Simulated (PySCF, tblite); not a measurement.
# C₇H₈ClPSe: geometry, infrared bands and NMR shifts

What infrared bands and NMR shifts should C₇H₈ClPSe (`C[P@H](=[Se])c1ccc(Cl)cc1`) show?

Programs: tblite 0.8.0 and PySCF 2.14.0, with density-fitted response routines of our own. Each step states its level of theory. These are calculated values for one molecule in the gas phase, unless marked as measured. Atoms count from 0, in the outputs and in this text.

## (1) Starting geometry

18 atoms, charge 0, multiplicity 1; geometry from: force field or distance geometry start.

Bonds of the start (Å): C0–P1 1.81, P1–Se2 2.18, P1–C3 1.78, C3–C4 1.38, C4–C5 1.37, C5–C6 1.39, C6–Cl7 1.76, C6–C8 1.37, C8–C9 1.36, C9–C3 1.39, C0–H10 1.10, C0–H11 1.12, C0–H12 1.12, P1–H13 1.38, C4–H14 1.06, C5–H15 1.07, C8–H16 1.09, C9–H17 1.06.

## (2) Relaxing the molecule with GFN2-xTB

Job settings and geometry (Å):

```
{"job": {"kind": "relax", "xc": "GFN2-xTB", "basis": "xTB"}, "charge": 0, "multiplicity": 1}
C      2.725500    -0.363600     0.896600
P      1.799300     0.166900    -0.570400
Se     2.094400     2.257800    -1.110100
C      0.038600     0.042500    -0.365800
C     -0.755700    -0.789000    -1.135400
C     -2.117600    -0.861500    -0.960900
C     -2.659100    -0.072600     0.046500
Cl    -4.391600    -0.126300     0.335300
C     -1.893500     0.740600     0.840200
C     -0.544900     0.801500     0.642100
H      3.128800    -1.383000     0.813500
H      2.004900    -0.361400     1.756900
H      3.505700     0.396200     1.162800
H      2.283800    -0.359400    -1.752600
H     -0.285700    -1.359200    -1.899900
H     -2.726000    -1.506100    -1.566200
H     -2.309900     1.362900     1.630100
H      0.094200     1.419900     1.225700
```

Launch:

```sh
> OMP_NUM_THREADS=1 python probes_run.py task.json out
```

The driver reads the jobs from task.json and runs them one after another.

**Question.** This job is followed by: GFN2-xTB harmonic vibrations, gas phase; GIAO PBE0/pcSseg-1 NMR shielding, non-relativistic, gas phase. What will the session give for the following? strongest single infrared mode (GFN2-xTB); zero-point energy (GFN2-xTB); ¹³C shifts against TMS (PBE0/pcSseg-1, means over atoms taken as alike); ¹H shifts against TMS (PBE0/pcSseg-1, means over atoms taken as alike); ³¹P shifts against H3PO4 (PBE0/pcSseg-1); ⁷⁷Se shifts against Me2Se (PBE0/pcSseg-1); ³⁵Cl shifts against HCl (PBE0/pcSseg-1); surface potential, least and greatest.

**Answer**, as computed:

```
                                                               quantity                                 value
                              strongest single infrared mode (GFN2-xTB)                  867 cm⁻¹, 263 km/mol
                                           zero-point energy (GFN2-xTB)                         78.4 kcal/mol
¹³C shifts against TMS (PBE0/pcSseg-1, means over atoms taken as alike)  149.8, 141.7, 136.6, 135.2, 28.8 ppm
 ¹H shifts against TMS (PBE0/pcSseg-1, means over atoms taken as alike)            7.97, 7.68, 7.61, 1.83 ppm
                               ³¹P shifts against H3PO4 (PBE0/pcSseg-1)                               6.8 ppm
                              ⁷⁷Se shifts against Me2Se (PBE0/pcSseg-1)                              -359 ppm
                                ³⁵Cl shifts against HCl (PBE0/pcSseg-1)                               250 ppm
                                  surface potential, least and greatest                    -1.30 V and 1.36 V
```

In words: The optimisation took 81 steps and gained 0.627 eV; among the close pairs (by a distance rule), P1–Se2 changed most, from 2.180 to 2.079 Å. No mode is imaginary among the 48: a minimum at this level. The strongest single mode, at 867 cm⁻¹, has its largest shares on H13, H12 and H10 (the list is cut at 3 atoms). Unscaled tight-binding wavenumbers are off by several per cent, some by more. Its intensities can rank the bands wrongly. At PBE0/pcSseg-1: The widest tensor belongs to Cl7: span 459 ppm, with a paramagnetic part of -444 ppm. NICS(1)zz of -26 ppm above the planar ring from C3 marks a diatropic (aromatic) ring current. At PBE0/pcSseg-1, counted by nearest atom on the grid, the HOMO lies on Se2 82 %, the LUMO on C3, C6 about 22 % each; C9 11 %. Spin-orbit coupling is left out, which matters for shieldings and couplings at and beside the heavy atoms.

Wall times with 18 atoms in the input: PBE0/pcSseg-1 NMR shielding in PySCF, 85 s, on one thread of Arm Neoverse V1. The hosts were shared, so the times are rough.
